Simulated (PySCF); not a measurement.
# C6H10SSi: the cost of one run

Programs: PySCF 2.14.0, with routines of our own; each step states its level. All values are computed. Atoms count from 0.

## Step 1: The starting structure

18 atoms, charge 0, multiplicity 1; geometry from: GFN2-xTB.

## Step 2: Vibronic structure: TDDFT CAM-B3LYP/def2-SV(P)

What the job is given:

```
{"job": {"kind": "vib", "xc": "CAM-B3LYP", "basis": "def2-SV(P)", "tda": false}, "charge": 0, "multiplicity": 1}
C     -3.276468     0.740432    -0.461051
S     -2.684769    -0.870803     0.132766
C     -0.959811    -0.694339    -0.052321
C     -0.098473    -1.692970     0.224400
C      1.302060    -1.389162     0.030031
C      1.612699    -0.151039    -0.393739
C      2.997300     0.333311    -0.656916
Si     0.022633     0.835558    -0.603942
H     -4.359852     0.712916    -0.398262
H     -2.884536     1.531201     0.171235
H     -2.964527     0.885678    -1.490583
H     -0.403643    -2.669385     0.568649
H      2.042816    -2.152756     0.226348
H      3.234738     1.178477    -0.010606
H      3.089577     0.674573    -1.687927
H      3.728646    -0.454472    -0.482853
H     -0.136047     1.955873     0.326216
H     -0.271102     1.233225    -1.982622
```

Method: TDDFT CAM-B3LYP/def2-SV(P) vertical-gradient vibronic structure (displaced harmonic oscillators, Condon), gas phase.

Started as:

```console
OMP_NUM_THREADS=1 python excited_run.py task.json out
```

One launch serves the whole session: the jobs run in the order shown.

Q: Estimate the wall time and peak memory of this first job on 1 thread of Arm Neoverse N1, shared host.

About 85 s, with a peak of 0.92 GiB.
